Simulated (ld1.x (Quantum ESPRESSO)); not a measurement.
# A PAW potential for europium, from input to tests

Do these settings give a usable potential? It is generated, then checked for transferability, scattering, ghosts and hardness.

Program: ld1.x (Quantum ESPRESSO) 7.5. Reference atom: Wu–Cohen, scalar-relativistic, spherical and spin-unpolarised. All values are calculated.

### 1 Starting point

Typed settings, in words:

* element: europium (Eu, Z = 63)
* type: PAW
* frozen core: [Kr] 4d10 4f7
* valence charge: 10
* reference configuration: 5s2 5p6 5d0 6s1.5 6p0 (charge +0.5)
* partial waves: 5s (bound): rcut 2.35, rcutus 2.60 bohr; 6s (bound): rcut 2.35, rcutus 2.60 bohr; 5p (bound): rcut 2.35, rcutus 3.30 bohr; 6p (bound, empty): rcut 2.35, rcutus 3.30 bohr; 5d (bound, empty): rcut 2.10, rcutus 2.20 bohr; 5d channel at 0.9 Ry: rcut 2.10, rcutus 2.20 bohr
* local potential: all-electron potential smoothed inside 2.80 bohr (lloc = -1)
* core correction: Bessel-smoothed model core inside 1.10 bohr
* augmentation charge: BESSEL, radius 1.55 bohr

The nodes and maxima of the atom's own shells, from an earlier all-electron run, set the scale for the radii.

All-electron outer shells of the reference configuration (Wu–Cohen, scalar-relativistic, ld1.x):

| shell | level (eV) | outermost node (bohr) | outermost maximum (bohr) |
| --- | --- | --- | --- |
| 4d | -137.71 | 0.27 | 0.57 |
| 5s | -47.68 | 0.67 | 1.23 |
| 5p | -26.77 | 0.72 | 1.41 |
| 6s | -6.00 | 1.66 | 3.51 |
| 4f | -5.70 | – | 0.60 |
| 5d | -4.23 | 0.82 | 2.11 |
| 6p | -3.15 | 2.00 | 4.51 |

### 2 Generating the potential

File Eu.in:

```
 &input
   title='Eu', zed=63., rel=1, dft='WC', iswitch=3,
   config='[Xe] 4f7 5d0 6s1.5 6p0',
   nld=3, rlderiv=3.60, eminld=-6.0, emaxld=5.0, deld=0.02
 /
 &inputp
   pseudotype=3, lpaw=.true., tm=.true., lloc=-1, rcloc=2.80,
   nlcc=.true., new_core_ps=.true., rcore=1.10,
   which_augfun='BESSEL', rmatch_augfun=1.55,
   file_pseudopw='Eu.UPF', file_wfcaegen='ae.wfc', file_wfcncgen='nc.wfc', file_beta='beta', file_chi='chi', file_wfcusgen='us.wfc'
 /
6
5S  1  0   2.00   0.00  2.35  2.60  0.0
6S  2  0   1.50   0.00  2.35  2.60  0.0
5P  2  1   6.00   0.00  2.35  3.30  0.0
6P  3  1   0.00   0.00  2.35  3.30  0.0
5D  3  2   0.00   0.00  2.10  2.20  0.0
5D  3  2   0.00   0.90  2.10  2.20  0.0
 &test
   configts(1)='5s2 5p6 5d0 6s1.5 6p0'
 /
```

On the command line:

```
$ ld1.x < Eu.in > Eu.out
```

The output, Eu.out (without the banner and most projector matrices):

```text
     Program LD1 v.7.5
     --------------------------- All-electron run ----------------------------

     Eu
     scalar relativistic calculation

     atomic number is 63.00
     dft =WC   lsd =0 sic =0 latt =0  beta=0.20 tr2=1.0E-14
     Exchange-correlation= WC
                           (   1   4  11   4   0   0   0)
     mesh =1261 r(mesh) = 100.16965 a.u. xmin = -7.00 dx = 0.01250
     1 Ry =  13.60569312 eV, c = 137.03599908

     n l     nl                  e(Ry)          e(Ha)          e(eV)
     1 0     1S 1( 2.00)     -3555.0854     -1777.5427    -48369.4011
     2 0     2S 1( 2.00)      -583.9618      -291.9809     -7945.2056
     2 1     2P 1( 6.00)      -520.3634      -260.1817     -7079.9049
     3 0     3S 1( 2.00)      -128.6582       -64.3291     -1750.4844
     3 1     3P 1( 6.00)      -108.8665       -54.4332     -1481.2039
     4 0     4S 1( 2.00)       -25.7026       -12.8513      -349.7013
     4 1     4P 1( 6.00)       -19.1918        -9.5959      -261.1176
     3 2     3D 1(10.00)       -82.3896       -41.1948     -1120.9679
     5 0     5S 1( 2.00)        -3.5043        -1.7521       -47.6783
     5 1     5P 1( 6.00)        -1.9676        -0.9838       -26.7706
     4 2     4D 1(10.00)       -10.1217        -5.0609      -137.7129
     4 3     4F 1( 7.00)        -0.4191        -0.2096        -5.7026
     5 2     5D 1( 0.00)        -0.3109        -0.1554        -4.2295
     6 0     6S 1( 1.50)        -0.4413        -0.2207        -6.0048
     6 1     6P 1( 0.00)        -0.2313        -0.1157        -3.1476

     final scf error:  6.1E-15 reached in  32 iterations

     Etot =  -21686.066727 Ry,  -10843.033364 Ha, -295053.968936 eV

     Ekin =   23234.390729 Ry,   11617.195365 Ha,  316119.990161 eV
     Encl =  -52849.611283 Ry,  -26424.805642 Ha, -719055.592786 eV
     Eh   =    8411.121618 Ry,    4205.560809 Ha,  114439.139550 eV
     Exc  =    -481.967791 Ry,    -240.983896 Ha,   -6557.505862 eV

     normalization and overlap integrals

     s(1S/1S) =  1.000000  <r> =   0.0223  <r2> =    0.0007  r(max) =   0.0142
     s(2S/2S) =  1.000000  <r> =   0.0951  <r2> =    0.0107  r(max) =   0.0806
     s(2P/2P) =  1.000000  <r> =   0.0839  <r2> =    0.0086  r(max) =   0.0652
     s(3S/3S) =  1.000000  <r> =   0.2496  <r2> =    0.0712  r(max) =   0.2275
     s(3P/3P) =  1.000000  <r> =   0.2481  <r2> =    0.0713  r(max) =   0.2247
     s(4S/4S) =  1.000000  <r> =   0.5661  <r2> =    0.3617  r(max) =   0.5256
     s(4P/4P) =  1.000000  <r> =   0.5995  <r2> =    0.4088  r(max) =   0.5526
     s(3D/3D) =  1.000000  <r> =   0.2260  <r2> =    0.0600  r(max) =   0.1839
     s(5S/5S) =  1.000000  <r> =   1.3803  <r2> =    2.1456  r(max) =   1.2298
     s(5P/5P) =  1.000000  <r> =   1.6286  <r2> =    3.0199  r(max) =   1.4111
     s(4D/4D) =  1.000000  <r> =   0.6543  <r2> =    0.4970  r(max) =   0.5737
     s(4F/4F) =  1.000000  <r> =   0.9723  <r2> =    1.3184  r(max) =   0.5956
     s(5D/5D) =  1.000000  <r> =   3.0157  <r2> =   11.1306  r(max) =   2.1051
     s(6S/6S) =  1.000000  <r> =   4.0215  <r2> =   18.2511  r(max) =   3.5144
     s(6P/6P) =  1.000000  <r> =   5.3239  <r2> =   32.1615  r(max) =   4.5126

     ------------------------ End of All-electron run ------------------------

     --------------------- Generating PAW atomic setup --------------------

      Generating local potential from pseudized AE potential:
      Matching radius rcloc =   2.8000

      Local pseudo, rcloc= 2.806 Estimated cut-off energy=     3.09 Ry

      Computing core charge for nlcc:

       r > 1.11 : true rho core
      Core charge pseudized with two Bessel functions
      Integrated core pseudo-charge :  20.53
      Wfc-us  5S rcutus= 2.604  Estimated cut-off energy=     8.46 Ry
      Wfc-us  6S rcutus= 2.604  Estimated cut-off energy=    17.28 Ry
      Wfc-us  5P rcutus= 3.260  Estimated cut-off energy=     8.34 Ry
      Wfc-us  6P rcutus= 3.260  Estimated cut-off energy=    15.70 Ry
      Wfc-us  5D rcutus= 2.186  Estimated cut-off energy=    23.27 Ry
      Wfc-us  5D rcutus= 2.186  Estimated cut-off energy=    26.54 Ry

     Required augmentation: BESSEL   radius:    1.550000
     Suggested rho cutoff for augmentation:  40.82 Ry

     Estimated PAW energy = -530.689814 Ryd

     The PAW screened D coefficients
    -0.02384     1.46475     0.00000     0.00000     0.00000     0.00000
     1.46475     0.88773     0.00000     0.00000     0.00000     0.00000
     0.00000     0.00000    -1.38686     0.39803     0.00000     0.00000
     0.00000     0.00000     0.39803     0.13544     0.00000     0.00000
     0.00000     0.00000     0.00000     0.00000    -0.15444    -0.16388
     0.00000     0.00000     0.00000     0.00000    -0.16388    -0.16815

     The PAW descreened D coefficients (US)
     0.81511    -0.65477     0.00000     0.00000     0.00000     0.00000
    -0.65477    -1.25709     0.00000     0.00000     0.00000     0.00000
     0.00000     0.00000     3.49746    -1.34517     0.00000     0.00000
     0.00000     0.00000    -1.34517    -3.27517     0.00000     0.00000
     0.00000     0.00000     0.00000     0.00000    -0.08582    -0.06689
     0.00000     0.00000     0.00000     0.00000    -0.06689    -0.04212

     ------------------- End of pseudopotential generation -------------------

     [... the all-electron block is printed once more ...]


     Computing logarithmic derivative in   3.58097
     Computing logarithmic derivative in   3.58097
     Computing the partial wave expansion
     R is outside the sphere for l=    0 j= 0.00
     R is outside the sphere for l=    0 j= 0.00
     R is outside the sphere for l=    1 j= 0.00
     R is outside the sphere for l=    1 j= 0.00
     R is outside the sphere for l=    2 j= 0.00
     R is outside the sphere for l=    2 j= 0.00

     ---------------------- Testing the pseudopotential ----------------------

     Eu
     scalar relativistic calculation

     atomic number is 63.00   valence charge is 10.00
     dft = SLA  PW   WCX  PBC   lsd =0 sic =0 latt =0  beta=0.20 tr2=1.0E-14
     mesh =1261 r(mesh) = 100.16965 xmin = -7.00 dx = 0.01250

     n l     nl             e AE (Ry)        e PS (Ry)    De AE-PS (Ry)
     1 0     5S   1( 2.00)       -3.50429       -3.50426       -0.00003
     2 1     5P   1( 6.00)       -1.96760       -1.96758       -0.00002
     3 2     5D   1( 0.00)       -0.31086       -0.31085       -0.00001
     2 0     6S   1( 1.50)       -0.44134       -0.44134       -0.00001
     3 1     6P   1( 0.00)       -0.23134       -0.23134       -0.00000

     eps = 4.8E-15  iter =  4

     Etot =  -21686.066727 Ry,  -10843.033364 Ha, -295053.968936 eV
     Etotps =  -530.689808 Ry,    -265.344904 Ha,   -7220.402672 eV

     Ekin =     124.946587 Ry,      62.473294 Ha,    1699.984923 eV
     Encl =    -217.749372 Ry,    -108.874686 Ha,   -2962.631139 eV
     Ehrt =      44.080882 Ry,      22.040441 Ha,     599.750953 eV
     Ecxc =    -481.967905 Ry,    -240.983952 Ha,   -6557.507408 eV
     (Ecc =     -51.782662 Ry,     -25.891331 Ha,    -704.539013 eV)

     ---------------------- End of pseudopotential test ----------------------
```

Wall time 1.6 s (1 thread, shared host). This counts the later configuration tests of the new file too.

Partial waves on a coarse radial grid (AE all-electron, PS pseudo):

| r (bohr) | 6s AE | 6s PS | 5s AE | 5s PS |
| --- | --- | --- | --- | --- |
| 0.165 | 0.1045 | 0.2477 | 0.3385 | 0.2192 |
| 0.330 | -0.0798 | 0.4656 | -0.2504 | 0.4249 |
| 0.495 | -0.1498 | 0.6287 | -0.5056 | 0.6047 |
| 0.660 | 0.0067 | 0.7206 | -0.0360 | 0.7486 |
| 0.825 | 0.1720 | 0.7357 | 0.5047 | 0.8501 |
| 0.990 | 0.2569 | 0.6794 | 0.8513 | 0.9059 |
| 1.155 | 0.2590 | 0.5660 | 0.9937 | 0.9170 |
| 1.320 | 0.2022 | 0.4152 | 0.9928 | 0.8876 |
| 1.485 | 0.1118 | 0.2487 | 0.9105 | 0.8251 |
| 1.650 | 0.0072 | 0.0853 | 0.7917 | 0.7387 |
| 1.815 | -0.0985 | -0.0614 | 0.6643 | 0.6386 |
| 1.980 | -0.1973 | -0.1844 | 0.5436 | 0.5345 |
| 2.145 | -0.2851 | -0.2828 | 0.4366 | 0.4348 |
| 2.310 | -0.3599 | -0.3602 | 0.3458 | 0.3459 |
| 2.475 | -0.4215 | -0.4216 | 0.2709 | 0.2710 |
| 2.640 | -0.4704 | -0.4704 | 0.2105 | 0.2105 |
| 2.805 | -0.5080 | -0.5080 | 0.1624 | 0.1624 |
| 2.970 | -0.5354 | -0.5354 | 0.1248 | 0.1248 |
| 3.135 | -0.5541 | -0.5541 | 0.0954 | 0.0954 |
| 3.300 | -0.5651 | -0.5651 | 0.0728 | 0.0728 |
| 3.465 | -0.5694 | -0.5694 | 0.0554 | 0.0554 |
| 3.630 | -0.5680 | -0.5680 | 0.0420 | 0.0420 |
| 3.795 | -0.5617 | -0.5617 | 0.0318 | 0.0318 |
| 3.960 | -0.5512 | -0.5512 | 0.0241 | 0.0241 |
| 4.125 | -0.5371 | -0.5371 | 0.0182 | 0.0182 |
| 4.290 | -0.5200 | -0.5200 | 0.0137 | 0.0137 |

### 3 Testing the new file in other configurations

File Eu.test.in:

```
 &input
   title='Eu', zed=63., rel=1, dft='WC', iswitch=2,
   config='[Xe] 4f7 5d0 6s1.5 6p0'
 /
 &test
   file_pseudo='Eu.UPF', nconf=8,
   configts(1)='5s2 5p6 5d0 6s1.5 6p0',
   configts(2)='5s2 5p6 5d0 6s2 6p0',
   configts(3)='5s2 5p6 5d0 6s1 6p0',
   configts(4)='5s2 5p6 5d0 6s0 6p0',
   configts(5)='5s2 5p6 5d0 6s0 6p1',
   configts(6)='5s2 5p6 5d0 6s0 6p2',
   configts(7)='5s2 5p6 5d0 6s1 6p1',
   configts(8)='5s2 5p6 5d1 6s0 6p0'
 /
```

On the command line:

```
$ ld1.x < Eu.test.in > Eu.test.out
```

Eu.test.out, the pseudopotential blocks, each with the warnings that came before it:

```text
     ---------------------- Testing the pseudopotential ----------------------

     Eu
     scalar relativistic calculation

     atomic number is 63.00   valence charge is 10.00
     dft =SLA  PW   WCX  PBC   lsd =0 sic =0 latt =0  beta=0.20 tr2=1.0E-14
     mesh =1261 r(mesh) = 100.16965 xmin = -7.00 dx = 0.01250

     n l     nl             e AE (Ry)        e PS (Ry)    De AE-PS (Ry)
     1 0     5S   1( 2.00)       -3.50429       -3.50426       -0.00003
     2 1     5P   1( 6.00)       -1.96760       -1.96758       -0.00002
     3 2     5D   1( 0.00)       -0.31086       -0.31085       -0.00001
     2 0     6S   1( 1.50)       -0.44134       -0.44134       -0.00001
     3 1     6P   1( 0.00)       -0.23134       -0.23134       -0.00000

     eps = 4.8E-15  iter =  4

     Etot =  -21686.066727 Ry,  -10843.033364 Ha, -295053.968936 eV
     Etotps =  -530.689808 Ry,    -265.344904 Ha,   -7220.402672 eV

     Ekin =     124.946587 Ry,      62.473294 Ha,    1699.984923 eV
     Encl =    -217.749372 Ry,    -108.874686 Ha,   -2962.631139 eV
     Ehrt =      44.080882 Ry,      22.040441 Ha,     599.750953 eV
     Ecxc =    -481.967905 Ry,    -240.983952 Ha,   -6557.507408 eV
     (Ecc =     -51.782662 Ry,     -25.891331 Ha,    -704.539013 eV)

     ---------------------- End of pseudopotential test ----------------------

     ---------------------- Testing the pseudopotential ----------------------

     Eu
     [...]
     n l     nl             e AE (Ry)        e PS (Ry)    De AE-PS (Ry)
     1 0     5S   1( 2.00)       -3.28436       -3.27667       -0.00769  !
     2 1     5P   1( 6.00)       -1.74796       -1.74315       -0.00481
     3 2     5D   1( 0.00)       -0.11555       -0.11290       -0.00265
     2 0     6S   1( 2.00)       -0.26771       -0.26656       -0.00115
     3 1     6P   1( 0.00)       -0.08573       -0.08795        0.00222

     eps = 1.1E-15  iter = 17

     Etot =  -21686.243504 Ry,  -10843.121752 Ha, -295056.374108 eV
     Etotps =  -530.866323 Ry,    -265.433162 Ha,   -7222.804286 eV
     dEtot_ae =      -0.176777 Ry
     dEtot_ps =      -0.176515 Ry,   Delta E=      -0.000262 Ry

     [...]
     ---------------------- End of pseudopotential test ----------------------

     ---------------------- Testing the pseudopotential ----------------------

     Eu
     [...]
     n l     nl             e AE (Ry)        e PS (Ry)    De AE-PS (Ry)
     1 0     5S   1( 2.00)       -3.74543       -3.75605        0.01062  !
     2 1     5P   1( 6.00)       -2.20800       -2.21456        0.00656  !
     3 2     5D   1( 0.00)       -0.52335       -0.52838        0.00503  !
     2 0     6S   1( 1.00)       -0.62183       -0.62435        0.00252
     3 1     6P   1( 0.00)       -0.38537       -0.39516        0.00979  !

     eps = 7.2E-15  iter = 16

     Etot =  -21685.801203 Ry,  -10842.900601 Ha, -295050.356292 eV
     Etotps =  -530.423622 Ry,    -265.211811 Ha,   -7216.781032 eV
     dEtot_ae =       0.265524 Ry
     dEtot_ps =       0.266186 Ry,   Delta E=      -0.000661 Ry

     [...]
     ---------------------- End of pseudopotential test ----------------------

     BEWARE! Errors in PS-KS equations
     Warning: n=1, l=0 expected 0 nodes, found 1
     Warning: n=2, l=0 expected 1 nodes, found 2
     Warning: n=2, l=1 expected 0 nodes, found 1
     ---------------------- Testing the pseudopotential ----------------------

     Eu
     [...]
     n l     nl             e AE (Ry)        e PS (Ry)    De AE-PS (Ry)
     1 0     5S   1( 2.00)       -4.28333       -4.28333        0.00000
     2 1     5P   1( 6.00)       -2.74129       -2.74129        0.00000
     3 2     5D   1( 0.00)       -0.99720       -0.99720        0.00000
     2 0     6S   1( 0.00)       -1.01571       -1.01571        0.00000
     3 1     6P   1( 0.00)       -0.71917       -0.71917        0.00000

     eps = 4.3E-30  iter =  3

     Etot =  -21684.987648 Ry,  -10842.493824 Ha, -295039.287314 eV
     Etotps =  -493.619898 Ry,    -246.809949 Ha,   -6716.040858 eV
     dEtot_ae =       1.079079 Ry
     dEtot_ps =      37.069910 Ry,   Delta E=     -35.990830 Ry

     [...]
     ---------------------- End of pseudopotential test ----------------------
```

5 tests gave no usable energy difference (5s2 5p6 5d0 6s0 6p0; 5s2 5p6 5d0 6s0 6p1; 5s2 5p6 5d0 6s0 6p2; 5s2 5p6 5d0 6s1 6p1; others); the test run stopped with "negative rho".

The tests as a table, with energies relative to 5s2 5p6 5d0 6s1.5 6p0.

| valence configuration | charge | ΔE all-electron (eV) | error AE − PS (meV) |
| --- | --- | --- | --- |
| 5s2 5p6 5d0 6s2 6p0 | 0 | -2.405 | -3.6 |
| 5s2 5p6 5d0 6s1 6p0 | +1 | 3.613 | -9.0 |

### 4 Logarithmic derivatives

Taken from the files of the generation run. The phase is arctan(r·u′/u) with u = r·R, unwrapped, with energies in Ry. A pole is an energy at which the radial function vanishes at the test radius. The pseudo phase is shifted by a multiple of π to meet the all-electron one at the reference energy. Levels narrower than the energy grid can be missing from the poles. Left out: s, p, where the overlap operator is not positive , so their phases aren't trusted. The last column is the largest difference on the grid between −1 and +1 Ry.

| channel | radius (bohr) | reference (Ry) | poles AE | poles PS | window around the reference with phases within 0.05 rad (Ry) | largest difference near zero (rad) |
| --- | --- | --- | --- | --- | --- | --- |
| d | 3.58 | -0.31 | 0.07, 3.49 | 0.07, 3.48 | the whole range | 0.000 |

Phases (rad) along the scan:

| E (Ry) | d AE | d PS |
| --- | --- | --- |
| -6.00 | 1.454 | 1.454 |
| -5.48 | 1.448 | 1.448 |
| -4.96 | 1.442 | 1.442 |
| -4.44 | 1.434 | 1.434 |
| -3.92 | 1.424 | 1.424 |
| -3.40 | 1.412 | 1.412 |
| -2.88 | 1.397 | 1.397 |
| -2.36 | 1.376 | 1.376 |
| -1.84 | 1.343 | 1.343 |
| -1.32 | 1.285 | 1.285 |
| -0.80 | 1.116 | 1.116 |
| -0.28 | -0.951 | -0.951 |
| 0.24 | -1.660 | -1.660 |
| 0.76 | -1.866 | -1.866 |
| 1.28 | -2.392 | -2.392 |
| 1.80 | -4.101 | -4.101 |
| 2.32 | -4.511 | -4.511 |
| 2.84 | -4.633 | -4.633 |
| 3.36 | -4.699 | -4.700 |
| 3.88 | -4.750 | -4.750 |
| 4.40 | -4.801 | -4.802 |
| 4.92 | -4.875 | -4.877 |

### 5 Cutoff and ghost test in a Bessel basis

This step uses the generator's waves and projectors in a separate script. Basis: spherical Bessel functions vanishing at 20 bohr, q² up to the cutoff; potential fixed at the reference.

No cutoffs are read. The overlap operator is not positive in s, p (lowest eigenvalue -14.263), so the test is not defined there. The ghost test is not conclusive.

### 6 Summary of results

```
                                                quantity                                                 value
                                                 cutoffs                                        not determined
                                            bound ghosts                                        not determined
                            largest test error (AE − PS)  -9.0 meV, for 5s2 5p6 5d0 6s1 6p0 (5 tests unsolved)
largest phase difference near zero energy, channels read                                             0.000 rad
         lowest eigenvalue of the overlap (Bessel basis)                                           -14.263 (p)
```

The overlap operator is not positive definite in s, p, so a plane-wave run would break down once the basis is large enough. The worst unpolarised test, 5s2 5p6 5d0 6s1 6p0, is off by 9.0 meV on 3.6 eV; by total energies transferability rates as good where solved. The test run broke off, so later configurations gave nothing; the verdict rests on few tests. No cutoffs are read. Ghosts could not be judged. Near zero energy the phases of the channels with partial waves that could be evaluated agree within 0.001 rad. All of this concerns the isolated atom, not yet a solid.
